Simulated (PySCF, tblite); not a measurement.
# C₅H₁₃GePS: geometry, infrared bands and NMR shifts

Wanted: the infrared bands and NMR shifts of C₅H₁₃GePS (`C[C@@H]1C[CH2][Ge@H]([PH2])[S]C1`), by calculation.

Computed with tblite 0.8.0 and PySCF 2.14.0, with density-fitted response routines of our own, on a single molecule in the gas phase. Atoms are numbered from 0 throughout.

## Step 1: The molecule as given

21 atoms, charge 0, multiplicity 1; geometry from: force field or distance geometry start.

Bonds of the start (Å): C0–C1 1.51, C1–C2 1.51, C2–C3 1.50, C3–Ge4 1.94, Ge4–P5 2.29, Ge4–S6 2.25, S6–C7 1.82, C7–C1 1.50, C0–H8 1.11, C0–H9 1.11, C0–H10 1.12, C1–H11 1.12, C2–H12 1.10, C2–H13 1.12, C3–H14 1.12, C3–H15 1.12, Ge4–H16 1.52, P5–H17 1.44, P5–H18 1.44, C7–H19 1.12, C7–H20 1.11.

## Step 2: Geometry optimisation with GFN2-xTB

What the job is given:

```
{"job": {"kind": "relax", "xc": "GFN2-xTB", "basis": "xTB"}, "charge": 0, "multiplicity": 1}
C     -2.560700     0.530800     0.038000
C     -1.252100    -0.201500    -0.150000
C     -0.328400     0.061500     1.021400
C      0.673600    -1.022700     1.272100
Ge     1.915500    -0.965300    -0.223100
P      2.884800     1.101500    -0.330100
S      0.517600    -1.012000    -1.980500
C     -0.704400     0.244100    -1.474200
H     -2.442000     1.412400     0.697200
H     -3.371400    -0.156400     0.370000
H     -2.880500     0.902900    -0.973000
H     -1.536100    -1.288300    -0.204200
H      0.159200     1.047100     0.996900
H     -0.987300     0.085000     1.924500
H      0.154600    -2.009400     1.195800
H      1.198500    -0.922300     2.250800
H      2.921700    -2.110400    -0.233400
H      3.580700     1.452100     0.883600
H      3.665000     1.292400    -1.522500
H     -0.120900     1.182900    -1.325900
H     -1.496400     0.392500    -2.233900
```

On the command line:

```bash
$ OMP_NUM_THREADS=1 python probes_run.py task.json out
```

The driver reads the jobs from task.json and runs them one after another.

What it wrote:

```text
step      E/eV     max force
  0    -680.58575    2.100
  1    -680.90345    1.926
  2    -681.26211    1.574
  3    -681.53880    1.182
  4    -681.72621    0.749
  5    -681.77647    0.550
  6    -681.80682    0.363
  7    -681.82525    0.412
  8    -681.84610    0.414
  9    -681.85837    0.335
 10    -681.86761    0.199
 11    -681.87471    0.197
 12    -681.88203    0.276
 13    -681.88937    0.293
 14    -681.89612    0.252
 15    -681.90152    0.168
 16    -681.90683    0.167
 17    -681.91199    0.235
 18    -681.91670    0.207
 19    -681.92133    0.143
 20    -681.92644    0.183
 21    -681.93209    0.201
 22    -681.93779    0.238
 23    -681.94220    0.164
 24    -681.94494    0.101
 25    -681.94706    0.094
 26    -681.94964    0.148
 27    -681.95305    0.172
 28    -681.95700    0.132
 29    -681.96097    0.149
 30    -681.96513    0.171
 31    -681.96992    0.230
 32    -681.97440    0.182
 33    -681.97765    0.113
 34    -681.98039    0.121
 35    -681.98334    0.185
 36    -681.98640    0.225
 37    -681.98898    0.188
 38    -681.99230    0.118
 39    -681.99524    0.106
 40    -681.99676    0.121
 41    -681.99865    0.081
 42    -681.99989    0.074
 43    -682.00121    0.067
 44    -682.00214    0.065
 45    -682.00296    0.073
 46    -682.00389    0.086
 47    -682.00512    0.084
 48    -682.00645    0.090
 49    -682.00744    0.067
 50    -682.00821    0.053
 51    -682.00886    0.051
 52    -682.00979    0.078
 53    -682.01071    0.073
 54    -682.01153    0.067
 55    -682.01215    0.057
 56    -682.01268    0.061
 57    -682.01315    0.049
 58    -682.01354    0.050
 59    -682.01386    0.045
 60    -682.01414    0.056
 61    -682.01440    0.044
 62    -682.01461    0.043
 63    -682.01479    0.034
 64    -682.01497    0.038
 65    -682.01512    0.037
 66    -682.01523    0.018
 67    -682.01529    0.017
 68    -682.01535    0.020
 69    -682.01541    0.024
 70    -682.01547    0.018
 71    -682.01552    0.016
 72    -682.01556    0.015
 73    -682.01559    0.018
 74    -682.01562    0.013
 75    -682.01565    0.019
 76    -682.01568    0.016
 77    -682.01571    0.010
 78    -682.01573    0.009
```

The steps of the relaxation: (not every step is listed)

| step | energy from step 0 (eV) | largest force (eV/Å) |
| --- | --- | --- |
| 0 | 0.0000 | 2.1002 |
| 1 | -0.3177 | 1.9259 |
| 2 | -0.6764 | 1.5742 |
| 3 | -0.9531 | 1.1817 |
| 4 | -1.1405 | 0.7488 |
| 5 | -1.1907 | 0.5503 |
| 6 | -1.2211 | 0.3626 |
| 7 | -1.2395 | 0.4119 |
| 8 | -1.2604 | 0.4138 |
| 14 | -1.3104 | 0.2524 |
| 20 | -1.3407 | 0.1833 |
| 26 | -1.3639 | 0.1479 |
| 32 | -1.3886 | 0.1824 |
| 38 | -1.4066 | 0.1181 |
| 44 | -1.4164 | 0.0651 |
| 50 | -1.4225 | 0.0532 |
| 56 | -1.4269 | 0.0611 |
| 62 | -1.4289 | 0.0431 |
| 68 | -1.4296 | 0.0201 |
| 73 | -1.4298 | 0.0175 |
| 74 | -1.4299 | 0.0135 |
| 75 | -1.4299 | 0.0185 |
| 76 | -1.4299 | 0.0163 |
| 77 | -1.4300 | 0.0104 |
| 78 | -1.4300 | 0.0085 |

Close pairs (by a distance rule), those that changed most:

| bond | before (Å) | after (Å) | change (Å) |
| --- | --- | --- | --- |
| Ge4–P5 | 2.285 | 2.341 | +0.056 |
| C3–Ge4 | 1.945 | 2.000 | +0.055 |
| P5–H17 | 1.442 | 1.388 | -0.054 |
| P5–H18 | 1.438 | 1.388 | -0.049 |
| C0–H10 | 1.124 | 1.087 | -0.036 |
| C2–C3 | 1.497 | 1.526 | +0.028 |
| C1–H11 | 1.125 | 1.096 | -0.028 |
| C3–H14 | 1.117 | 1.091 | -0.027 |

The end geometry stands in the next job.

## Step 3: Vibrational analysis with GFN2-xTB

What the job is given:

```
{"job": {"kind": "ir", "xc": "GFN2-xTB", "basis": "xTB"}, "charge": 0, "multiplicity": 1}
C     -2.626331     0.586119    -0.010396
C     -1.332105    -0.217077    -0.150294
C     -0.471597    -0.025375     1.104302
C      0.686863    -1.011961     1.218261
Ge     1.959402    -0.769142    -0.305462
P      2.854275     1.392838    -0.233432
S      0.615395    -0.967833    -2.063998
C     -0.618300     0.226320    -1.424544
H     -2.404544     1.648577     0.068247
H     -3.168743     0.281137     0.881498
H     -3.271602     0.431350    -0.871946
H     -1.585515    -1.279147    -0.248323
H     -0.079019     0.997980     1.109723
H     -1.114247    -0.131835     1.983496
H      0.310108    -2.035344     1.209057
H      1.202160    -0.860579     2.167075
H      2.960769    -1.931381    -0.380672
H      3.783630     1.035670     0.733426
H      3.742806     1.131844    -1.267640
H     -0.119974     1.187423    -1.277863
H     -1.332354     0.327359    -2.240986
```

What it wrote:

```text
mode    cm-1     km/mol
  1      48.4      0.74
  2      73.7      8.39
  3      88.8      4.44
  4     112.0      1.49
  5     161.1      3.97
  6     198.9     11.87
  7     211.4      1.92
  8     226.9      1.44
  9     303.6      1.73
 10     332.6      7.69
 11     335.5      0.42
 12     388.5     25.29
 13     425.2      0.80
 14     476.1     18.45
 15     522.6      1.23
 16     575.2    205.75
 17     607.6    186.50
 18     665.1      7.55
 19     693.0     32.48
 20     732.6      9.37
 21     742.6     61.64
 22     847.5     13.43
 23     870.3      3.08
 24     935.0     15.78
 25     967.4      5.26
 26    1026.4      4.80
 27    1065.0      0.74
 28    1085.9      1.80
 29    1101.0      2.85
 30    1121.7      9.54
 31    1134.5      2.58
 32    1192.0      2.19
 33    1214.3      8.39
 34    1249.1      8.06
 35    1269.9      0.77
 36    1295.3      0.96
 37    1330.6      1.02
 38    1360.0      0.82
 39    1415.8      3.18
 40    1448.0      0.53
 41    1451.9      3.69
 42    1490.0      3.50
 43    1500.8      2.49
 44    1504.4      4.24
 45    1746.6    475.61
 46    2268.5     52.02
 47    2332.6    121.16
 48    2920.8     23.31
 49    2927.5     30.09
 50    2941.1     49.58
 51    2946.3     41.47
 52    2963.1     57.16
 53    2973.7     24.66
 54    2996.8     11.72
 55    3029.3     37.74
 56    3032.6     37.13
 57    3039.4     26.86
```

Which atoms move in the most intense modes:

| cm⁻¹ | km/mol | atoms |
| --- | --- | --- |
| 575 | 205.8 | H16 86 % |
| 608 | 186.5 | H16 63 %, C3 16 % |
| 743 | 61.6 | H15 21 %, C3 20 %, C7 18 %, H14 14 % |
| 1747 | 475.6 | H16 99 % |
| 2268 | 52.0 | H17 50 %, H18 47 % |
| 2333 | 121.2 | H18 50 %, H17 47 % |
| 2941 | 49.6 | H19 82 % |
| 2963 | 57.2 | H14 48 %, H15 40 % |

## Step 4: NMR shieldings: PBE0/pcSseg-1

The job, as its differences from that of step 3:

```diff
@@ -1,2 +1,2 @@
-{"job": {"kind": "ir", "xc": "GFN2-xTB", "basis": "xTB"}, "charge": 0, "multiplicity": 1}
+{"job": {"kind": "nmr", "xc": "PBE0", "basis": "pcSseg-1"}, "charge": 0, "multiplicity": 1}
 C     -2.626331     0.586119    -0.010396
```

Level: GIAO PBE0/pcSseg-1 NMR shielding, non-relativistic, gas phase.

What it wrote:

```text
coarse grid: 78184 points
cycle   1  E = -3013.8047578080  dE =  3.296e-02  |g| = 9.434e-01  |ddm| = 4.196e+00
cycle   2  E = -3013.7569532145  dE =  4.780e-02  |g| = 1.029e+00  |ddm| = 1.303e+00
cycle   3  E = -3013.8937905204  dE = -1.368e-01  |g| = 1.061e-01  |ddm| = 8.615e-01
cycle   4  E = -3013.8960502313  dE = -2.260e-03  |g| = 3.525e-02  |ddm| = 1.681e-01
cycle   5  E = -3013.8964250286  dE = -3.748e-04  |g| = 6.909e-03  |ddm| = 5.011e-02
cycle   6  E = -3013.8964350587  dE = -1.003e-05  |g| = 2.405e-03  |ddm| = 7.577e-03
cycle   7  E = -3013.8964365135  dE = -1.455e-06  |g| = 5.876e-04  |ddm| = 3.209e-03
final grid: 162592 points
cycle   8  E = -3013.8964897595  dE = -9.600e-08  |g| = 7.842e-04  |ddm| = 3.471e-03
cycle   9  E = -3013.8964895892  dE =  1.702e-07  |g| = 1.132e-03  |ddm| = 2.285e-03
cycle  10  E = -3013.8964899225  dE = -3.332e-07  |g| = 6.394e-05  |ddm| = 1.314e-03
cycle  11  E = -3013.8964899235  dE = -9.986e-10  |g| = 1.134e-05  |ddm| = 6.708e-05
converged SCF energy = -3013.8964899235

GIAO shielding tensors (ppm)
atom      isotropic    diamagn.    paramagn.     s11        s22        s33       span
  0 C      160.203     246.221     -86.017    133.340    158.889    188.381     55.041
  1 C      144.702     246.659    -101.957    127.986    146.076    160.044     32.058
  2 C      149.286     248.191     -98.905    136.327    143.119    168.412     32.085
  3 C      162.649     249.014     -86.365    159.514    161.777    166.657      7.143
  4 Ge    1343.242    2758.527   -1415.285   1196.093   1371.806   1461.827    265.734
  5 P      620.352     966.026    -345.674    528.058    624.293    708.704    180.646
  6 S      612.624    1057.288    -444.664    468.749    607.906    761.217    292.467
  7 C      148.615     249.465    -100.850    131.203    143.306    171.335     40.132
  8 H       30.861      29.709       1.151     26.855     29.246     36.482      9.627
  9 H       30.763      29.349       1.414     26.067     28.174     38.048     11.981
 10 H       30.642      29.242       1.400     25.894     28.201     37.830     11.936
 11 H       30.171      32.634      -2.464     26.254     30.609     33.649      7.395
 12 H       30.020      32.226      -2.206     26.232     30.922     32.904      6.672
 13 H       29.778      32.159      -2.380     23.283     29.712     36.340     13.057
 14 H       30.340      31.220      -0.880     26.059     28.222     36.741     10.682
 15 H       30.538      30.894      -0.356     25.523     28.068     38.022     12.499
 16 H       26.000      29.423      -3.423     18.732     21.018     38.250     19.519
 17 H       30.560      28.251       2.309     24.289     27.278     40.112     15.823
 18 H       30.368      28.018       2.350     24.339     27.220     39.543     15.204
 19 H       29.017      31.302      -2.285     24.401     29.813     32.838      8.438
 20 H       29.252      31.534      -2.281     22.056     29.472     36.228     14.172
```

It took 2.3 min on 1 thread of Arm Neoverse N1, shared host; peak memory 1.1 GiB.

The references, computed at this level on geometries of the same kind, shield at (ppm): 1H TMS 31.72, 13C TMS 186.9, 31P H3PO4 318.4, 33S CS2 504, 73Ge GeMe4 1331. Their shielding less the atom's gives the shift. The references are single molecules in the gas phase, so shifts against H2O, NH3, PH3, H3PO4 or CFCl3 are not on the usual liquid scales and can be off by tens of ppm. Atoms listed in one row are averaged.

| atoms | environment | σ (ppm) | δ (ppm) |
| --- | --- | --- | --- |
| C1 | sp3 CH in a ring | 144.7 | 42.2 |
| C7 | sp3 CH2 bonded to S | 148.6 | 38.3 |
| C2 | sp3 CH2 in a ring | 149.3 | 37.6 |
| C0 | methyl carbon | 160.2 | 26.7 |
| C3 | sp3 CH2 bonded to Ge | 162.6 | 24.3 |
| H16 | hydrogen on a germanium bonded to C, P, S, in a 6-membered ring | 26.00 | 5.72 |
| H19 | hydrogen on an sp3 CH2 bonded to S | 29.02 | 2.70 |
| H20 | hydrogen on an sp3 CH2 bonded to S | 29.25 | 2.46 |
| H13 | hydrogen on an sp3 CH2 in a ring | 29.78 | 1.94 |
| H12 | hydrogen on an sp3 CH2 in a ring | 30.02 | 1.70 |
| H11 | hydrogen on an sp3 CH in a ring | 30.17 | 1.55 |
| H14 | hydrogen on an sp3 CH2 bonded to Ge | 30.34 | 1.38 |
| H17, H18 | hydrogen on a phosphorus bonded to Ge | 30.46 | 1.25 |
| H15 | hydrogen on an sp3 CH2 bonded to Ge | 30.54 | 1.18 |
| H8, H9, H10 | hydrogen on a methyl carbon | 30.76 | 0.96 |
| Ge4 | germanium bonded to C, P, S, H, in a 6-membered ring | 1343 | -12 |
| P5 | phosphorus bonded to Ge, 2 H | 620.4 | -302.0 |
| S6 | sulfur bonded to C, Ge, in a 6-membered ring | 613 | -109 |

The run also stored atomic charges by several schemes (e):

| atoms | Mulliken | IAO | Hirshfeld | ESP fit |
| --- | --- | --- | --- | --- |
| C0 | -0.20 | -0.42 | -0.12 | -0.62 |
| C1 | -0.33 | -0.10 | -0.03 | 0.31 |
| C2 | -0.18 | -0.25 | -0.07 | 0.10 |
| C3 | -0.41 | -0.49 | -0.15 | -0.28 |
| Ge4 | 0.17 | 0.54 | 0.29 | 0.32 |
| P5 | -0.06 | -0.10 | -0.01 | -0.30 |
| S6 | -0.17 | -0.18 | -0.12 | -0.30 |
| C7 | -0.28 | -0.33 | -0.07 | -0.22 |

Mayer bond orders: C0–C1 1.05, C1–C2 0.99, C2–C3 1.03, C3–Ge4 0.94, Ge4–P5 1.03, Ge4–S6 1.02, S6–C7 1.00, C7–C1 0.97.

Ring of atoms C1, C2, C3, Ge4, S6, C7: NICS(0) -2.1, NICS(1) -1.6, NICS(1)zz 5.6 ppm (means of both faces).

The fields below are evaluated on a grid from the run's orbitals.

Frontier orbitals at PBE0/pcSseg-1, with the share of their density that lies nearest to each atom:

| orbital | energy (eV) | lies on |
| --- | --- | --- |
| HOMO | -6.50 | S6 69 %; P5 7 % |
| LUMO | 0.05 | P5 27 %; Ge4 23 %; S6 16 % |

ELF in a plane through or near 7 of the atoms.

Ten even steps from '0' (0.00) to '9' (1.00):
```
0000000000000000000000000000
0000000000000000000000000000
0000000000000000000000000000
0000000003894000100000000000
0000000018998102871000000000
0000000018998218993000000000
0000000004896559991058400000
0000000001356822720699930000
0000000122334622612899930000
0000122465320247667378400000
0000123687520003477825200000
0000135688510244324589720000
0002799666301898201479830000
0006999832003999310025300000
0005999710001897210000000000
0000487200000010010000000000
0000001000000000000000000000
0000000000000000000000000000
0000000000000000000000000000
0000000000000000000000000000
```
The map spans 12.6 Å across and 9.8 Å up, centred on the molecule. Atoms in the plane (x, y in Å): C0 (2.7, -0.2), C2 (0.5, 1.0), H9 (3.2, 0.8), H13 (1.1, 1.9), H15 (-1.3, 2.3), H18 (-3.7, -1.7), H19 (0.2, -1.7).

On the surface of density 0.002 e/bohr³ the electrostatic potential runs from -1.04 V near S6 to 0.90 V near H17.

## Step 5: Outcome

| quantity | value |
| --- | --- |
| strongest single infrared mode (GFN2-xTB) | 1747 cm⁻¹, 476 km/mol |
| zero-point energy (GFN2-xTB) | 102.8 kcal/mol |
| 13C shifts against TMS (PBE0/pcSseg-1) | 42.2, 38.3, 37.6, 26.7, 24.3 ppm |
| 1H shifts against TMS (PBE0/pcSseg-1, means over atoms taken as alike) | 5.72, 2.70, 2.46, 1.94, 1.70, 1.55, 1.38, 1.25, 1.18, 0.96 ppm |
| 73Ge shifts against GeMe4 (PBE0/pcSseg-1) | -12 ppm |
| 31P shifts against H3PO4 (PBE0/pcSseg-1) | -302.0 ppm |
| 33S shifts against CS2 (PBE0/pcSseg-1) | -109 ppm |
| surface potential, least and greatest | -1.04 V and 0.90 V |

The optimisation took 78 steps and gained 1.430 eV; among the close pairs (by a distance rule), Ge4–P5 changed most, from 2.285 to 2.341 Å. All 57 modes are real, so the xTB geometry is a minimum. The strongest single mode, at 1747 cm⁻¹, moves mainly H16. GFN2-xTB is a fitted tight-binding method: band positions and strengths are rough. Its intensities can rank the bands wrongly. At PBE0/pcSseg-1: The widest tensor belongs to S6: span 292 ppm, with a paramagnetic part of -445 ppm. Spin-orbit coupling is left out, which matters for shieldings and couplings at and beside the heavy atoms.
